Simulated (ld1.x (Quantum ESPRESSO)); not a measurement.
# Pt: generating and testing a TM potential, part 2 of 2

Task: generate the file, and judge it by its errors in other configurations, its logarithmic derivatives, its ghosts and its cutoff.

ld1.x (Quantum ESPRESSO) 7.5; PBE, scalar-relativistic. The steps go on from the part before.

## Step 3: Testing the new file in other configurations

Contents of Pt.test.in:

```
 &input
   title='Pt', zed=78., rel=1, dft='PBE', iswitch=2,
   config='[Xe] 4f14 5d9 6s1 6p0'
 /
 &test
   file_pseudo='Pt.UPF', nconf=8,
   configts(1)='4f14 5s2 5p6 5d9 6s1 6p0',
   configts(2)='4f14 5s2 5p6 5d9 6s0 6p0',
   configts(3)='4f14 5s2 5p6 5d8 6s0 6p0',
   configts(4)='4f14 5s2 5p6 5d7 6s0 6p0',
   configts(5)='4f13 5s2 5p6 5d9 6s1 6p0',
   configts(6)='4f14 5s2 5p6 5d8 6s1 6p0',
   configts(7)='4f13 5s2 5p6 5d10 6s0 6p0',
   configts(8)='4f14 5s2 5p6 5d6 6s0 6p0'
 /
```

Launch:

```console
$ ld1.x < Pt.test.in > Pt.test.out
```

Pt.test.out, the pseudopotential blocks, each with the warnings that came before it:

```text
     BEWARE! Errors in PS-KS equations
     Warning: n=4, l=3 expected 0 nodes, found 1
     ---------------------- Testing the pseudopotential ----------------------

     Pt
     scalar relativistic calculation

     atomic number is 78.00   valence charge is 32.00
     dft =PBE   lsd =0 sic =0 latt =0  beta=0.20 tr2=1.0E-14
     mesh =1277 r(mesh) =  98.81913 xmin = -7.00 dx = 0.01250

     n l     nl             e AE (Ry)        e PS (Ry)    De AE-PS (Ry)
     4 3     4F   1(14.00)       -5.15060       -5.15064        0.00004
     1 0     5S   1( 2.00)       -7.48353       -7.48352       -0.00001
     2 1     5P   1( 6.00)       -4.11726       -4.11730        0.00004
     3 2     5D   1( 9.00)       -0.45135       -0.45136        0.00000
     2 0     6S   1( 1.00)       -0.41593       -0.39696       -0.01897  !
     3 1     6P   1( 0.00)       -0.06177       -0.05725       -0.00452

     eps = 2.2E-15  iter = 20

     Etot =  -36827.040744 Ry,  -18413.520372 Ha, -501057.414987 eV
     Etotps = -1051.293877 Ry,    -525.646938 Ha,  -14303.581871 eV

     Ekin =    1172.020148 Ry,     586.010074 Ha,   15946.146473 eV
     Encl =   -2140.278801 Ry,   -1070.139401 Ha,  -29119.976565 eV
     Ehrt =     957.424180 Ry,     478.712090 Ha,   13026.419575 eV
     Ecxc =     -72.970327 Ry,     -36.485163 Ha,    -992.811876 eV
     Epseu=    -967.489077 Ry,    -483.744538 Ha,  -13163.359478 eV

     ---------------------- End of pseudopotential test ----------------------

     ---------------------- Testing the pseudopotential ----------------------

     Pt
     scalar relativistic calculation

     atomic number is 78.00   valence charge is 32.00
     dft =PBE   lsd =0 sic =0 latt =0  beta=0.20 tr2=1.0E-14
     mesh =1277 r(mesh) =  98.81913 xmin = -7.00 dx = 0.01250

     n l     nl             e AE (Ry)        e PS (Ry)    De AE-PS (Ry)
     4 3     4F   1(14.00)       -5.75245       -5.75368        0.00123
     1 0     5S   1( 2.00)       -8.08868       -8.08242       -0.00626  !
     2 1     5P   1( 6.00)       -4.72626       -4.71782       -0.00844  !
     3 2     5D   1( 9.00)       -1.05131       -1.04343       -0.00788  !
     2 0     6S   1( 0.00)       -0.94666       -0.91887       -0.02779  !
     3 1     6P   1( 0.00)       -0.48931       -0.47554       -0.01376  !

     eps = 8.5E-15  iter = 14

     Etot =  -36826.365005 Ry,  -18413.182502 Ha, -501048.221088 eV
     Etotps = -1050.641258 Ry,    -525.320629 Ha,  -14294.702538 eV
     dEtot_ae =       0.675739 Ry
     dEtot_ps =       0.652619 Ry,   Delta E=       0.023120 Ry

     Ekin =    1172.641280 Ry,     586.320640 Ha,   15954.597394 eV
     Encl =   -2121.215664 Ry,   -1060.607832 Ha,  -28860.609368 eV
     Ehrt =     938.476424 Ry,     469.238212 Ha,   12768.622225 eV
     Ecxc =     -72.586811 Ry,     -36.293406 Ha,    -987.593878 eV
     Epseu=    -967.956486 Ry,    -483.978243 Ha,  -13169.718910 eV

     ---------------------- End of pseudopotential test ----------------------

     ---------------------- Testing the pseudopotential ----------------------

     Pt
     scalar relativistic calculation

     atomic number is 78.00   valence charge is 32.00
     dft =PBE   lsd =0 sic =0 latt =0  beta=0.20 tr2=1.0E-14
     mesh =1277 r(mesh) =  98.81913 xmin = -7.00 dx = 0.01250

     n l     nl             e AE (Ry)        e PS (Ry)    De AE-PS (Ry)
     4 3     4F   1(14.00)       -6.69553       -6.69111       -0.00442
     1 0     5S   1( 2.00)       -9.02316       -9.01398       -0.00918  !
     2 1     5P   1( 6.00)       -5.64791       -5.63733       -0.01059  !
     3 2     5D   1( 8.00)       -1.90197       -1.89237       -0.00960  !
     2 0     6S   1( 0.00)       -1.62679       -1.59078       -0.03601  !
     3 1     6P   1( 0.00)       -1.05468       -1.03086       -0.02382  !

     eps = 5.0E-15  iter = 15

     Etot =  -36824.897554 Ry,  -18412.448777 Ha, -501028.255408 eV
     Etotps = -1049.182403 Ry,    -524.591201 Ha,  -14274.853803 eV
     dEtot_ae =       2.143190 Ry
     dEtot_ps =       2.111474 Ry,   Delta E=       0.031715 Ry

     Ekin =    1171.276525 Ry,     585.638262 Ha,   15936.028959 eV
     Encl =   -2091.150209 Ry,   -1045.575105 Ha,  -28451.548023 eV
     Ehrt =     910.500294 Ry,     455.250147 Ha,   12387.987586 eV
     Ecxc =     -71.745418 Ry,     -35.872709 Ha,    -976.146142 eV
     Epseu=    -968.063594 Ry,    -484.031797 Ha,  -13171.176183 eV

     ---------------------- End of pseudopotential test ----------------------

     ---------------------- Testing the pseudopotential ----------------------

     Pt
     scalar relativistic calculation

     atomic number is 78.00   valence charge is 32.00
     dft =PBE   lsd =0 sic =0 latt =0  beta=0.20 tr2=1.0E-14
     mesh =1277 r(mesh) =  98.81913 xmin = -7.00 dx = 0.01250

     n l     nl             e AE (Ry)        e PS (Ry)    De AE-PS (Ry)
     4 3     4F   1(14.00)       -7.76201       -7.75055       -0.01145  !
     1 0     5S   1( 2.00)      -10.07200      -10.06065       -0.01135  !
     2 1     5P   1( 6.00)       -6.67718       -6.66498       -0.01220  !
     3 2     5D   1( 7.00)       -2.84915       -2.83830       -0.01086  !
     2 0     6S   1( 0.00)       -2.37844       -2.33364       -0.04480  !
     3 1     6P   1( 0.00)       -1.70109       -1.66468       -0.03641  !

     eps = 4.3E-15  iter = 16

     Etot =  -36822.529665 Ry,  -18411.264833 Ha, -500996.038641 eV
     Etotps = -1046.824304 Ry,    -523.412152 Ha,  -14242.770238 eV
     dEtot_ae =       4.511078 Ry
     dEtot_ps =       4.469573 Ry,   Delta E=       0.041506 Ry

     Ekin =    1169.434456 Ry,     584.717228 Ha,   15910.966331 eV
     Encl =   -2057.185651 Ry,   -1028.592825 Ha,  -27989.436664 eV
     Ehrt =     880.010004 Ry,     440.005002 Ha,   11973.146055 eV
     Ecxc =     -70.757074 Ry,     -35.378537 Ha,    -962.699039 eV
     Epseu=    -968.326038 Ry,    -484.163019 Ha,  -13174.746922 eV

     ---------------------- End of pseudopotential test ----------------------

     Warning: n=1, l=0 expected 0 nodes, found 1
     ---------------------- Testing the pseudopotential ----------------------

     Pt
     scalar relativistic calculation

     atomic number is 78.00   valence charge is 32.00
     dft =PBE   lsd =0 sic =0 latt =0  beta=0.20 tr2=1.0E-14
     mesh =1277 r(mesh) =  98.81913 xmin = -7.00 dx = 0.01250

     n l     nl             e AE (Ry)        e PS (Ry)    De AE-PS (Ry)
     4 3     4F   1(13.00)       -6.80870       -6.96244        0.15375  !
     1 0     5S   1( 2.00)       -8.62197       -8.74029        0.11832  !
     2 1     5P   1( 6.00)       -5.16126       -5.16581        0.00455
     3 2     5D   1( 9.00)       -1.30365       -1.29493       -0.00872  !
     2 0     6S   1( 1.00)       -1.03771       -1.02125       -0.01646  !
     3 1     6P   1( 0.00)       -0.53897       -0.52179       -0.01718  !

     eps = 6.3E-15  iter = 18

     Etot =  -36821.077741 Ry,  -18410.538870 Ha, -500976.284196 eV
     Etotps = -1045.257618 Ry,    -522.628809 Ha,  -14221.454390 eV
     dEtot_ae =       5.963003 Ry
     dEtot_ps =       6.036259 Ry,   Delta E=      -0.073255 Ry

     Ekin =    1120.534805 Ry,     560.267403 Ha,   15245.652696 eV
     Encl =   -2094.137910 Ry,   -1047.068955 Ha,  -28492.197761 eV
     Ehrt =     915.295895 Ry,     457.647948 Ha,   12453.235068 eV
     Ecxc =     -70.810155 Ry,     -35.405078 Ha,    -963.421243 eV
     Epseu=    -916.140254 Ry,    -458.070127 Ha,  -12464.723150 eV

     ---------------------- End of pseudopotential test ----------------------

     ---------------------- Testing the pseudopotential ----------------------

     Pt
     scalar relativistic calculation

     atomic number is 78.00   valence charge is 32.00
     dft =PBE   lsd =0 sic =0 latt =0  beta=0.20 tr2=1.0E-14
     mesh =1277 r(mesh) =  98.81913 xmin = -7.00 dx = 0.01250

     n l     nl             e AE (Ry)        e PS (Ry)    De AE-PS (Ry)
     4 3     4F   1(14.00)       -5.98836       -5.98139       -0.00697  !
     1 0     5S   1( 2.00)       -8.31551       -8.31257       -0.00294
     2 1     5P   1( 6.00)       -4.93925       -4.93767       -0.00158
     3 2     5D   1( 8.00)       -1.21272       -1.21141       -0.00131
     2 0     6S   1( 1.00)       -1.02650       -0.99953       -0.02697  !
     3 1     6P   1( 0.00)       -0.53658       -0.52319       -0.01339  !

     eps = 6.7E-15  iter = 28

     Etot =  -36826.219990 Ry,  -18413.109995 Ha, -501046.248058 eV
     Etotps = -1050.473830 Ry,    -525.236915 Ha,  -14292.424561 eV
     dEtot_ae =       0.820754 Ry
     dEtot_ps =       0.820047 Ry,   Delta E=       0.000707 Ry

     Ekin =    1170.769337 Ry,     585.384668 Ha,   15929.128314 eV
     Encl =   -2113.562811 Ry,   -1056.781405 Ha,  -28756.486998 eV
     Ehrt =     931.928088 Ry,     465.964044 Ha,   12679.527572 eV
     Ecxc =     -72.230253 Ry,     -36.115127 Ha,    -982.742659 eV
     Epseu=    -967.378190 Ry,    -483.689095 Ha,  -13161.850790 eV

     ---------------------- End of pseudopotential test ----------------------

     ---------------------- Testing the pseudopotential ----------------------

     Pt
     scalar relativistic calculation

     atomic number is 78.00   valence charge is 32.00
     dft =PBE   lsd =0 sic =0 latt =0  beta=0.20 tr2=1.0E-14
     mesh =1277 r(mesh) =  98.81913 xmin = -7.00 dx = 0.01250

     n l     nl             e AE (Ry)        e PS (Ry)    De AE-PS (Ry)
     4 3     4F   1(13.00)       -6.55782       -6.72759        0.16977  !
     1 0     5S   1( 2.00)       -8.38172       -8.50228        0.12056  !
     2 1     5P   1( 6.00)       -4.93511       -4.93800        0.00289
     3 2     5D   1(10.00)       -1.12881       -1.11768       -0.01112  !
     2 0     6S   1( 0.00)       -0.95327       -0.93746       -0.01581  !
     3 1     6P   1( 0.00)       -0.48862       -0.47326       -0.01536  !

     eps = 2.6E-15  iter = 28

     Etot =  -36821.298016 Ry,  -18410.649008 Ha, -500979.281192 eV
     Etotps = -1045.483807 Ry,    -522.741903 Ha,  -14224.531840 eV
     dEtot_ae =       5.742728 Ry
     dEtot_ps =       5.810070 Ry,   Delta E=      -0.067342 Ry

     Ekin =    1122.506960 Ry,     561.253480 Ha,   15272.485228 eV
     Encl =   -2102.043865 Ry,   -1051.021932 Ha,  -28599.763758 eV
     Ehrt =     922.037854 Ry,     461.018927 Ha,   12544.964095 eV
     Ecxc =     -71.189991 Ry,     -35.594996 Ha,    -968.589176 eV
     Epseu=    -916.794765 Ry,    -458.397382 Ha,  -12473.628229 eV

     ---------------------- End of pseudopotential test ----------------------

     ---------------------- Testing the pseudopotential ----------------------

     Pt
     scalar relativistic calculation

     atomic number is 78.00   valence charge is 32.00
     dft =PBE   lsd =0 sic =0 latt =0  beta=0.20 tr2=1.0E-14
     mesh =1277 r(mesh) =  98.81913 xmin = -7.00 dx = 0.01250

     n l     nl             e AE (Ry)        e PS (Ry)    De AE-PS (Ry)
     4 3     4F   1(14.00)       -8.93138       -8.91172       -0.01965  !
     1 0     5S   1( 2.00)      -11.21341      -11.20099       -0.01242  !
     2 1     5P   1( 6.00)       -7.79279       -7.77959       -0.01320  !
     3 2     5D   1( 6.00)       -3.87548       -3.86396       -0.01152  !
     2 0     6S   1( 0.00)       -3.18993       -3.13589       -0.05404  !
     3 1     6P   1( 0.00)       -2.41356       -2.36141       -0.05215  !

     eps = 3.9E-15  iter = 16

     Etot =  -36819.174261 Ry,  -18409.587130 Ha, -500950.386033 eV
     Etotps = -1043.479275 Ry,    -521.739638 Ha,  -14197.258800 eV
     dEtot_ae =       7.866483 Ry
     dEtot_ps =       7.814602 Ry,   Delta E=       0.051881 Ry

     Ekin =    1167.157302 Ry,     583.578651 Ha,   15879.984080 eV
     Encl =   -2019.990137 Ry,   -1009.995069 Ha,  -27483.365920 eV
     Ehrt =     847.775512 Ry,     423.887756 Ha,   11534.573447 eV
     Ecxc =     -69.650515 Ry,     -34.825258 Ha,    -947.643538 eV
     Epseu=    -968.771436 Ry,    -484.385718 Ha,  -13180.806869 eV

     ---------------------- End of pseudopotential test ----------------------
```

Excitation and ionisation energies from 4f14 5s2 5p6 5d9 6s1 6p0, with the error of the potential. A star marks tests that logged a warning.

```tsv
valence configuration	charge	ΔE all-electron (eV)	error AE − PS (meV)
4f14 5s2 5p6 5d9 6s0 6p0	+1	9.194	+315
4f14 5s2 5p6 5d8 6s0 6p0	+2	29.160	+432
4f14 5s2 5p6 5d7 6s0 6p0	+3	61.376	+565
4f13 5s2 5p6 5d9 6s1 6p0 *	+1	81.131	-997
4f14 5s2 5p6 5d8 6s1 6p0	+1	11.167	+9.6
4f13 5s2 5p6 5d10 6s0 6p0	+1	78.134	-916
4f14 5s2 5p6 5d6 6s0 6p0	+4	107.029	+706
```

## Step 4: Logarithmic derivatives

Taken from the files of the generation run. The phase is arctan(r·u′/u) with u = r·R, unwrapped, with energies in Ry. A pole is an energy at which the radial function vanishes at the test radius. The pseudo phase is shifted by a multiple of π to meet the all-electron one at the reference energy. Levels narrower than the energy grid can be missing from the poles. The last column is the largest difference on the grid between −1 and +1 Ry.

| channel | radius (bohr) | reference (Ry) | poles AE | poles PS | window around the reference with phases within 0.05 rad (Ry) | largest difference near zero (rad) |
| --- | --- | --- | --- | --- | --- | --- |
| s | 1.99 | -7.48 | -7.35 | -7.35 | below -0.5 | 0.151 |
| p | 1.99 | -4.12 | -3.73 | -3.73 | below 0.9 | 0.048 |
| d | 1.99 | -0.45 | 0.97 | 0.96 | the whole range | 0.001 |
| f | 1.99 | -5.15 | -5.14 | -5.14 | below 1.5 | 0.021 |

Phases (rad) along the scan:

```csv
E (Ry),s AE,s PS,f AE,f PS
-9.00,1.355,1.356,1.415,1.415
-8.52,1.330,1.330,1.411,1.411
-8.04,1.261,1.262,1.407,1.407
-7.56,-0.927,-0.927,1.403,1.403
-7.08,-1.677,-1.676,1.398,1.398
-6.60,-1.732,-1.732,1.392,1.393
-6.12,-1.758,-1.758,1.386,1.386
-5.64,-1.778,-1.777,1.377,1.377
-5.16,-1.796,-1.795,0.396,0.387
-4.68,-1.814,-1.813,-1.766,-1.766
-4.20,-1.835,-1.832,-1.777,-1.777
-3.72,-1.858,-1.855,-1.787,-1.787
-3.24,-1.885,-1.881,-1.798,-1.797
-2.76,-1.920,-1.914,-1.810,-1.809
-2.28,-1.964,-1.956,-1.824,-1.823
-1.80,-2.023,-2.011,-1.841,-1.839
-1.32,-2.108,-2.089,-1.861,-1.858
-0.84,-2.238,-2.205,-1.885,-1.881
-0.36,-2.451,-2.391,-1.917,-1.910
0.12,-2.818,-2.708,-1.957,-1.948
0.60,-3.350,-3.199,-2.014,-1.998
1.08,-3.836,-3.715,-2.097,-2.068
1.56,-4.140,-4.064,-2.229,-2.174
2.04,-4.317,-4.270,-2.466,-2.348
2.52,-4.429,-4.397,-2.917,-2.655
3.00,-4.504,-4.481,-3.572,-3.170
3.48,-4.558,-4.541,-4.063,-3.739
3.96,-4.599,-4.587,-4.324,-4.112
4.44,-4.632,-4.623,-4.470,-4.322
4.92,-4.659,-4.653,-4.561,-4.447
```

## Step 5: Cutoff and ghost test in a Bessel basis

This step uses the generator's waves and projectors in a separate script. Basis: spherical Bessel functions vanishing at 20 bohr, q² up to the cutoff; potential fixed at the reference.

Even at 400 Ry an occupied level stays 401 mRy from its reference, so no cutoffs are read. The ghost test is not conclusive.

## Step 6: What came out

This closing draws on all 2 parts.

| quantity | value |
| --- | --- |
| cutoffs | not determined |
| bound ghosts | not determined |
| largest miss of a reference level | 258 meV (6s) |
| largest test error (AE − PS) | -997 meV, for 4f13 5s2 5p6 5d9 6s1 6p0 (one of 2 tests with a warning) |
| largest phase difference near zero energy, channels read | 0.151 rad |

In words: Already in the reference configuration the 6s level is off by 258 meV; it has no partial wave or projector of its own. The worst unpolarised test, 4f13 5s2 5p6 5d9 6s1 6p0, is off by 997 meV on 81.1 eV; by total energies transferability rates as poor. That test lies far up in energy; among those under 40 eV, nearer to bonding, the largest error is 432 meV. Even at 400 Ry an occupied level stays 401 mRy from its reference, so no cutoffs are read. Ghosts could not be judged. Near zero energy the largest phase difference among the channels read is 0.15 rad, in the s channel.

The calculation behind this needed 4.3 s of wall time on one thread (processor not recorded).
